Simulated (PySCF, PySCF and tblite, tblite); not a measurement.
**C4H7NOS3: a path driven as rotation about a bond, and NMR exchange**

How fast is rotation about a bond in C4H7NOS3 (`CSSC[S@@](=O)CC#N`), and when do the exchanging lines merge?

Computed with tblite 0.8.0 (tight binding) and PySCF 2.14.0 (DFT, with response routines of our own); each step states its level. Atoms count from 0 throughout.

## (1) The molecule as given

16 atoms, charge 0, multiplicity 1; geometry from: force field or distance geometry start.

Bonds of the start (Å): C0–H10 1.10, C0–H11 1.09, C0–H9 1.10, C0–S1 1.81, C3–H12 1.11, C3–H13 1.10, C3–S4 1.82, C6–C7 1.46, C6–H14 1.10, C6–H15 1.11, C7–N8 1.17, S1–S2 2.06, S2–C3 1.80, S4–C6 1.81, S4–O5 1.50.

## (2) GFN2-xTB relaxation, start minimum

Job settings and geometry (Å):

```
{"job": {"xc": "GFN2-xTB", "basis": "xTB", "kind": "relax"}, "charge": 0, "multiplicity": 1}
C     -3.387800    -0.238600     0.535700
S     -2.760800    -0.982200    -0.991700
S     -1.402700     0.430500    -1.618400
C      0.096200    -0.028800    -0.732000
S      1.434600     1.179000    -0.974000
O      1.093000     2.410200    -0.190000
C      2.710800     0.291000    -0.053400
C      3.166000    -0.861400    -0.817700
N      3.496500    -1.801500    -1.426900
H     -3.882400     0.720000     0.323000
H     -4.145200    -0.905400     0.974400
H     -2.597300    -0.095100     1.266200
H     -0.107900    -0.088300     0.360500
H      0.435800    -1.009700    -1.094100
H      3.536700     0.990400     0.117400
H      2.307000    -0.001100     0.938100
```

Command:

```sh
$ OMP_NUM_THREADS=1 python ens_run.py task.json out
```

One launch serves the whole session.

What it wrote:

```text
step      E/eV     max force
  0    -783.30081    3.140
  1    -783.32461    8.590
  2    -783.48943    2.384
  3    -783.54495    1.187
  4    -783.56625    0.301
  5    -783.57136    0.243
  6    -783.57567    0.226
  7    -783.57753    0.139
  8    -783.57840    0.078
  9    -783.57908    0.074
 10    -783.57968    0.091
 11    -783.58032    0.095
 12    -783.58093    0.077
 13    -783.58144    0.061
 14    -783.58189    0.063
 15    -783.58236    0.060
 16    -783.58284    0.068
 17    -783.58322    0.057
 18    -783.58344    0.036
 19    -783.58362    0.041
 20    -783.58386    0.045
 21    -783.58426    0.060
 22    -783.58481    0.071
 23    -783.58546    0.061
 24    -783.58622    0.083
 25    -783.58733    0.125
 26    -783.58898    0.163
 27    -783.59112    0.164
 28    -783.59327    0.108
 29    -783.59477    0.072
 30    -783.59563    0.074
 31    -783.59613    0.060
 32    -783.59654    0.060
 33    -783.59691    0.045
 34    -783.59717    0.036
 35    -783.59734    0.033
 36    -783.59746    0.031
 37    -783.59759    0.057
 38    -783.59773    0.030
 39    -783.59785    0.027
 40    -783.59789    0.016
 41    -783.59793    0.012
 42    -783.59795    0.013
 43    -783.59797    0.016
 44    -783.59800    0.014
 45    -783.59802    0.015
 46    -783.59804    0.013
 47    -783.59806    0.014
 48    -783.59808    0.017
 49    -783.59811    0.012
 50    -783.59813    0.010
 51    -783.59814    0.009
 52    -783.59815    0.010
 53    -783.59817    0.013
 54    -783.59820    0.016
 55    -783.59824    0.020
 56    -783.59827    0.022
 57    -783.59831    0.019
 58    -783.59836    0.018
 59    -783.59841    0.016
 60    -783.59845    0.013
 61    -783.59848    0.013
 62    -783.59850    0.015
 63    -783.59853    0.023
 64    -783.59857    0.023
 65    -783.59862    0.021
 66    -783.59863    0.057
 67    -783.59866    0.015
 68    -783.59867    0.016
 69    -783.59870    0.014
 70    -783.59872    0.011
 71    -783.59875    0.014
 72    -783.59878    0.018
 73    -783.59883    0.020
 74    -783.59892    0.036
 75    -783.59910    0.055
 76    -783.59938    0.066
 77    -783.59978    0.057
 78    -783.60036    0.070
 79    -783.60126    0.077
 80    -783.60296    0.171
 81    -783.60570    0.297
 82    -783.60443    0.819
 83    -783.61045    0.430
 84    -783.56417    1.519
 85    -783.61006    0.608
 86    -783.60952    0.509
 87    -783.62580    0.169
 88    -783.62885    0.202
 89    -783.63390    0.256
 90    -783.63790    0.373
 91    -783.64325    0.250
 92    -783.64480    0.751
 93    -783.64848    0.268
 94    -783.65510    0.516
 95    -783.65895    0.196
 96    -783.66324    0.407
 97    -783.67228    0.659
 98    -783.67942    0.215
 99    -783.67845    0.344
100    -783.69368    0.376
101    -783.70176    0.217
102    -783.70917    0.706
103    -783.71658    0.276
104    -783.72099    0.164
105    -783.72874    0.526
106    -783.73229    0.277
107    -783.73693    0.188
108    -783.74102    0.142
109    -783.74365    0.121
110    -783.74525    0.103
111    -783.74673    0.134
112    -783.74801    0.100
113    -783.74909    0.089
114    -783.75034    0.067
115    -783.75131    0.073
116    -783.75205    0.058
117    -783.75247    0.059
118    -783.75278    0.056
119    -783.75316    0.053
120    -783.75370    0.068
121    -783.75439    0.087
122    -783.75517    0.078
123    -783.75601    0.058
124    -783.75697    0.096
125    -783.75811    0.119
126    -783.75946    0.099
127    -783.76101    0.108
128    -783.76266    0.097
129    -783.76425    0.112
130    -783.76579    0.111
131    -783.76708    0.070
132    -783.76791    0.059
133    -783.76833    0.055
134    -783.76858    0.042
135    -783.76878    0.039
136    -783.76895    0.036
137    -783.76911    0.032
138    -783.76922    0.029
139    -783.76935    0.031
140    -783.76950    0.034
141    -783.76967    0.045
142    -783.76983    0.046
143    -783.76998    0.056
144    -783.77017    0.059
145    -783.77046    0.061
146    -783.77083    0.064
147    -783.77119    0.054
148    -783.77142    0.030
149    -783.77152    0.025
150    -783.77158    0.017
151    -783.77164    0.018
152    -783.77170    0.023
153    -783.77177    0.031
154    -783.77183    0.029
155    -783.77191    0.025
156    -783.77199    0.023
157    -783.77208    0.029
158    -783.77219    0.029
159    -783.77234    0.036
160    -783.77253    0.029
161    -783.77268    0.026
162    -783.77278    0.022
163    -783.77284    0.020
164    -783.77288    0.022
165    -783.77291    0.012
166    -783.77293    0.013
167    -783.77295    0.014
168    -783.77298    0.016
169    -783.77301    0.020
170    -783.77305    0.021
171    -783.77311    0.025
172    -783.77317    0.025
173    -783.77325    0.018
174    -783.77332    0.021
175    -783.77340    0.019
176    -783.77348    0.023
177    -783.77358    0.024
178    -783.77368    0.031
179    -783.77379    0.027
180    -783.77390    0.025
181    -783.77401    0.022
182    -783.77413    0.025
183    -783.77425    0.030
184    -783.77440    0.032
185    -783.77460    0.043
186    -783.77481    0.041
187    -783.77498    0.027
188    -783.77506    0.023
189    -783.77511    0.021
190    -783.77516    0.018
191    -783.77521    0.014
192    -783.77523    0.011
193    -783.77526    0.011
194    -783.77528    0.013
195    -783.77531    0.013
196    -783.77533    0.012
197    -783.77535    0.010
198    -783.77536    0.008
199    -783.77537    0.009
200    -783.77538    0.009
201    -783.77540    0.011
202    -783.77541    0.012
203    -783.77542    0.012
204    -783.77544    0.013
205    -783.77545    0.009
206    -783.77546    0.010
207    -783.77548    0.010
208    -783.77550    0.011
209    -783.77553    0.012
210    -783.77555    0.011
211    -783.77557    0.009
212    -783.77558    0.011
213    -783.77560    0.013
214    -783.77562    0.012
215    -783.77563    0.008
216    -783.77563    0.006
217    -783.77563    0.004
218    -783.77564    0.004
219    -783.77564    0.003
220    -783.77564    0.002
```

The energy fell by 0.475 eV, and the atoms moved 1.04 Å (root mean square).

## (3) Relaxed scan, rotation

Job settings and geometry (Å):

```
{"job": {"xc": "GFN2-xTB", "basis": "xTB", "coordinate": [["t", [0, 1, 2, 3], 1.0]], "kind": "drive"}, "charge": 0, "multiplicity": 1}
C     -3.067403     0.482517     0.511292
S     -2.636888    -1.208173    -0.013634
S     -1.469498    -0.910374    -1.639671
C      0.220206    -0.863743    -0.942704
S      0.714024     0.895820    -0.599093
O     -0.014327     1.289179     0.601792
C      2.432015     0.441382     0.047264
C      3.190138    -0.219764    -0.960130
N      3.767368    -0.755426    -1.790484
H     -3.598584     0.982555    -0.291964
H     -3.710594     0.367942     1.376998
H     -2.161413     1.018445     0.779456
H      0.240722    -1.450189    -0.027428
H      0.894970    -1.261341    -1.695352
H      2.898848     1.384810     0.332368
H      2.292817    -0.184697     0.928512
```

What it wrote:

```text
point  coordinate     E/eV
  0    106.400     -783.74424
  1    121.000     -783.66439
  2    136.200     -783.57355
  3    151.400     -783.50163
  4    166.700     -783.46060
  5    182.000     -783.45232
  6    197.100     -783.46806
  7    212.300     -783.50489
  8    227.300     -783.55103
  9    242.300     -783.59819
 10    257.100     -783.63418
 11    271.800     -783.64337
```

The highest point is number 5, 6.7 kcal/mol above the first.

## (4) Nudged elastic band, leg 1

The job, as its differences from that of step 3:

```diff
@@ -1,2 +1,2 @@
-{"job": {"xc": "GFN2-xTB", "basis": "xTB", "coordinate": [["t", [0, 1, 2, 3], 1.0]], "kind": "drive"}, "charge": 0, "multiplicity": 1}
+{"job": {"xc": "GFN2-xTB", "basis": "xTB", "kind": "neb"}, "charge": 0, "multiplicity": 1}
 C     -3.067403     0.482517     0.511292
```

What it wrote:

```text
image   E - E0 / eV
  0       0.0000
  1       0.1761
  2       0.3243
  3       0.1960
  4       0.1385
  5       0.0719
  6      -0.0150
```

The run did not converge, so its numbers are no properties of the molecule.

## (5) Saddle search, leg 1

Job settings and geometry (Å):

```
{"job": {"xc": "GFN2-xTB", "basis": "xTB", "kind": "saddle"}, "charge": 0, "multiplicity": 1}
C     -3.813620     0.246043     0.614438
S     -2.070808    -0.098675     0.955327
S     -1.374528    -0.041086    -1.012407
C      0.351946    -0.443173    -0.694503
S      1.294149     1.104443    -0.227705
O      0.769779     1.544970     1.051286
C      2.867819     0.151352     0.223375
C      3.335227    -0.605735    -0.886468
N      3.675666    -1.207690    -1.798691
H     -4.203482    -0.495406    -0.076398
H     -4.323412     0.175824     1.569586
H     -3.915023     1.246948     0.206047
H      0.407065    -1.182889     0.100702
H      0.778972    -0.816425    -1.621270
H      3.598276     0.903528     0.521354
H      2.621973    -0.482029     1.075326
```

What it wrote:

```text
step      E/eV     max force
  0    -783.45232   0.0214
  1    -783.45496   0.0744
  2    -783.45346   0.0232
  3    -783.45430   0.0199
  4    -783.45555   0.0141
  5    -783.45705   0.0698
  6    -783.45620   0.0066
  7    -783.45704   0.0251
  8    -783.45655   0.0042
  9    -783.45702   0.0079
 10    -783.45747   0.0099
 11    -783.45791   0.0055
 12    -783.45849   0.0150
 13    -783.45903   0.0177
 14    -783.45954   0.0170
 15    -783.46019   0.0291
 16    -783.46079   0.0179
 17    -783.46146   0.0579
 18    -783.46109   0.0054
 19    -783.46148   0.0187
 20    -783.46183   0.0206
 21    -783.46214   0.0112
 22    -783.46251   0.0356
 23    -783.46231   0.0037
lowest wavenumbers (cm-1): -53.8 13.3 45.4 61.0 106.4 124.1
```

Point group C1; 1 imaginary mode, 54i cm⁻¹, carried by C0, S1, H11, H9. Steps downhill from it reached both ends.

## (6) Shieldings, start: PBE/pcSseg-1

Job settings and geometry (Å):

```
{"job": {"kind": "nmr", "xc": "PBE", "basis": "pcSseg-1", "pop": false}, "charge": 0, "multiplicity": 1}
C     -3.067403     0.482517     0.511292
S     -2.636888    -1.208173    -0.013634
S     -1.469498    -0.910374    -1.639671
C      0.220206    -0.863743    -0.942704
S      0.714024     0.895820    -0.599093
O     -0.014327     1.289179     0.601792
C      2.432015     0.441382     0.047264
C      3.190138    -0.219764    -0.960130
N      3.767368    -0.755426    -1.790484
H     -3.598584     0.982555    -0.291964
H     -3.710594     0.367942     1.376998
H     -2.161413     1.018445     0.779456
H      0.240722    -1.450189    -0.027428
H      0.894970    -1.261341    -1.695352
H      2.898848     1.384810     0.332368
H      2.292817    -0.184697     0.928512
```

What it wrote:

```text
coarse grid: 15704 points
cycle   1  E = -1479.8667153538  dE =  1.318e+00  |g| = 1.080e+00  |ddm| = 4.106e+00
cycle   2  E = -1476.6937553399  dE =  3.173e+00  |g| = 3.660e+00  |ddm| = 6.646e+00
cycle   3  E = -1480.0101580317  dE = -3.316e+00  |g| = 5.750e-01  |ddm| = 6.313e+00
cycle   4  E = -1480.0635737340  dE = -5.342e-02  |g| = 4.078e-01  |ddm| = 1.118e+00
cycle   5  E = -1480.0900009493  dE = -2.643e-02  |g| = 2.386e-01  |ddm| = 4.925e-01
cycle   6  E = -1480.1016029498  dE = -1.160e-02  |g| = 6.267e-02  |ddm| = 1.817e-01
cycle   7  E = -1480.1024452856  dE = -8.423e-04  |g| = 1.976e-02  |ddm| = 7.465e-02
cycle   8  E = -1480.1025251888  dE = -7.990e-05  |g| = 8.813e-03  |ddm| = 2.463e-02
cycle   9  E = -1480.1025428441  dE = -1.766e-05  |g| = 2.492e-03  |ddm| = 1.127e-02
cycle  10  E = -1480.1025436404  dE = -7.964e-07  |g| = 1.567e-03  |ddm| = 4.902e-03
final grid: 139880 points
cycle  11  E = -1480.1956280705  dE =  7.580e-06  |g| = 2.079e-02  |ddm| = 4.578e-02
cycle  12  E = -1480.1951384985  dE =  4.896e-04  |g| = 5.044e-02  |ddm| = 7.471e-02
cycle  13  E = -1480.1957074864  dE = -5.690e-04  |g| = 1.011e-02  |ddm| = 6.287e-02
cycle  14  E = -1480.1957282943  dE = -2.081e-05  |g| = 1.193e-03  |ddm| = 1.061e-02
cycle  15  E = -1480.1957286794  dE = -3.851e-07  |g| = 4.996e-04  |ddm| = 1.932e-03
cycle  16  E = -1480.1957287270  dE = -4.758e-08  |g| = 2.617e-04  |ddm| = 6.354e-04
cycle  17  E = -1480.1957287407  dE = -1.368e-08  |g| = 7.945e-05  |ddm| = 2.497e-04
cycle  18  E = -1480.1957287423  dE = -1.593e-09  |g| = 1.646e-05  |ddm| = 1.049e-04
cycle  19  E = -1480.1957287423  dE = -7.185e-11  |g| = 5.046e-06  |ddm| = 2.563e-05
converged SCF energy = -1480.1957287423

GIAO shielding tensors (ppm)
atom      isotropic    diamagn.    paramagn.     s11        s22        s33       span
  0 C      151.478     252.053    -100.575    123.485    148.722    182.227     58.742
  1 S      401.503    1056.470    -654.967    243.411    292.712    668.387    424.975
  2 S      401.364    1056.054    -654.690    224.852    411.388    567.852    343.000
  3 C       93.852     259.058    -165.206     58.758     99.165    123.632     64.874
  4 S      119.643    1054.617    -934.974    -93.223     52.311    399.841    493.064
  5 O      237.374     398.965    -161.591      0.799    275.371    435.951    435.152
  6 C      136.771     257.107    -120.336    107.089    128.258    174.967     67.878
  7 C       67.937     259.935    -191.998    -45.952    -36.461    286.223    332.175
  8 N      -47.107     340.492    -387.599   -209.951   -199.230    267.859    477.810
  9 H       29.382      29.391      -0.009     25.164     27.184     35.800     10.636
 10 H       29.897      28.976       0.921     25.046     26.405     38.239     13.194
 11 H       27.990      31.086      -3.096     21.321     28.262     34.387     13.066
 12 H       28.048      33.208      -5.160     22.784     28.912     32.447      9.663
 13 H       26.548      33.818      -7.270     20.936     26.470     32.238     11.302
 14 H       28.008      27.791       0.218     24.423     27.461     32.141      7.718
 15 H       28.613      31.180      -2.568     26.761     27.720     31.356      4.595
```

It took 41 s on 1 thread of Arm Neoverse V2, shared host; peak memory 0.79 GiB.

In short: HOMO -5.94 eV, LUMO -1.88 eV; dipole 2.17 D.

## (7) Shieldings, saddle of leg 1: PBE/pcSseg-1

Job settings and geometry (Å):

```
{"job": {"kind": "nmr", "xc": "PBE", "basis": "pcSseg-1", "pop": false}, "charge": 0, "multiplicity": 1}
C     -3.870310     0.341319     0.483585
S     -2.170129    -0.022320     0.989324
S     -1.351479    -0.267804    -0.915722
C      0.355841    -0.606696    -0.449169
S      1.217093     0.989694     0.005902
O      0.866671     1.260343     1.388092
C      2.930694     0.188324     0.125925
C      3.315062    -0.388594    -1.116184
N      3.585514    -0.851926    -2.127488
H     -4.265836    -0.488392    -0.094667
H     -4.432415     0.462407     1.403852
H     -3.891288     1.260442    -0.094459
H      0.378546    -1.292430     0.395506
H      0.842508    -1.021909    -1.327658
H      3.609422     0.992352     0.411640
H      2.880107    -0.554810     0.921522
```

What it wrote:

```text
coarse grid: 15704 points
cycle   1  E = -1479.8485556274  dE =  1.312e+00  |g| = 1.085e+00  |ddm| = 4.106e+00
cycle   2  E = -1476.5261789777  dE =  3.322e+00  |g| = 3.672e+00  |ddm| = 6.794e+00
cycle   3  E = -1479.9911015842  dE = -3.465e+00  |g| = 5.861e-01  |ddm| = 6.456e+00
cycle   4  E = -1480.0441651464  dE = -5.306e-02  |g| = 4.271e-01  |ddm| = 1.144e+00
cycle   5  E = -1480.0728060832  dE = -2.864e-02  |g| = 2.553e-01  |ddm| = 5.166e-01
cycle   6  E = -1480.0862344604  dE = -1.343e-02  |g| = 6.075e-02  |ddm| = 1.903e-01
cycle   7  E = -1480.0870071004  dE = -7.726e-04  |g| = 1.945e-02  |ddm| = 7.285e-02
cycle   8  E = -1480.0870880576  dE = -8.096e-05  |g| = 7.810e-03  |ddm| = 2.343e-02
cycle   9  E = -1480.0871005489  dE = -1.249e-05  |g| = 2.973e-03  |ddm| = 9.569e-03
cycle  10  E = -1480.0871022308  dE = -1.682e-06  |g| = 1.280e-03  |ddm| = 4.679e-03
final grid: 139880 points
cycle  11  E = -1480.1802408046  dE =  6.024e-06  |g| = 2.035e-02  |ddm| = 4.321e-02
cycle  12  E = -1480.1797486384  dE =  4.922e-04  |g| = 5.026e-02  |ddm| = 7.650e-02
cycle  13  E = -1480.1803137063  dE = -5.651e-04  |g| = 1.078e-02  |ddm| = 6.573e-02
cycle  14  E = -1480.1803371244  dE = -2.342e-05  |g| = 1.216e-03  |ddm| = 1.074e-02
cycle  15  E = -1480.1803375414  dE = -4.170e-07  |g| = 4.651e-04  |ddm| = 2.049e-03
cycle  16  E = -1480.1803375782  dE = -3.681e-08  |g| = 2.692e-04  |ddm| = 5.776e-04
cycle  17  E = -1480.1803375931  dE = -1.489e-08  |g| = 6.517e-05  |ddm| = 2.363e-04
cycle  18  E = -1480.1803375941  dE = -1.008e-09  |g| = 2.349e-05  |ddm| = 9.866e-05
cycle  19  E = -1480.1803375943  dE = -1.546e-10  |g| = 3.894e-06  |ddm| = 3.331e-05
converged SCF energy = -1480.1803375943

GIAO shielding tensors (ppm)
atom      isotropic    diamagn.    paramagn.     s11        s22        s33       span
  0 C      159.991     251.941     -91.950    143.308    153.431    183.236     39.928
  1 S      422.639    1059.262    -636.622    237.437    318.254    712.227    474.790
  2 S      443.560    1058.050    -614.491    276.494    414.255    639.930    363.435
  3 C      109.374     259.895    -150.521     79.082    101.384    147.657     68.576
  4 S      106.606    1054.698    -948.092   -116.899      9.925    426.791    543.690
  5 O      210.480     399.053    -188.573    -37.702    258.473    410.669    448.371
  6 C      136.732     259.533    -122.801    105.456    128.921    175.820     70.364
  7 C       67.639     260.507    -192.868    -45.362    -36.752    285.032    330.394
  8 N      -45.484     340.961    -386.445   -206.698   -196.456    266.703    473.402
  9 H       29.284      29.620      -0.336     23.959     27.257     36.637     12.678
 10 H       29.473      28.544       0.929     24.714     25.867     37.839     13.125
 11 H       29.159      30.373      -1.214     23.504     27.574     36.400     12.895
 12 H       28.048      33.857      -5.809     22.468     27.926     33.750     11.282
 13 H       27.077      34.706      -7.629     20.949     27.352     32.931     11.982
 14 H       28.277      27.597       0.679     24.799     27.710     32.321      7.521
 15 H       28.587      31.166      -2.578     26.938     27.638     31.185      4.247
```

Wall time 40 s (1 thread of Arm Neoverse V2, shared host); peak memory 0.77 GiB.

Key values: HOMO -4.94 eV, LUMO -2.11 eV; dipole 1.75 D.

[end of part 1 of 2]
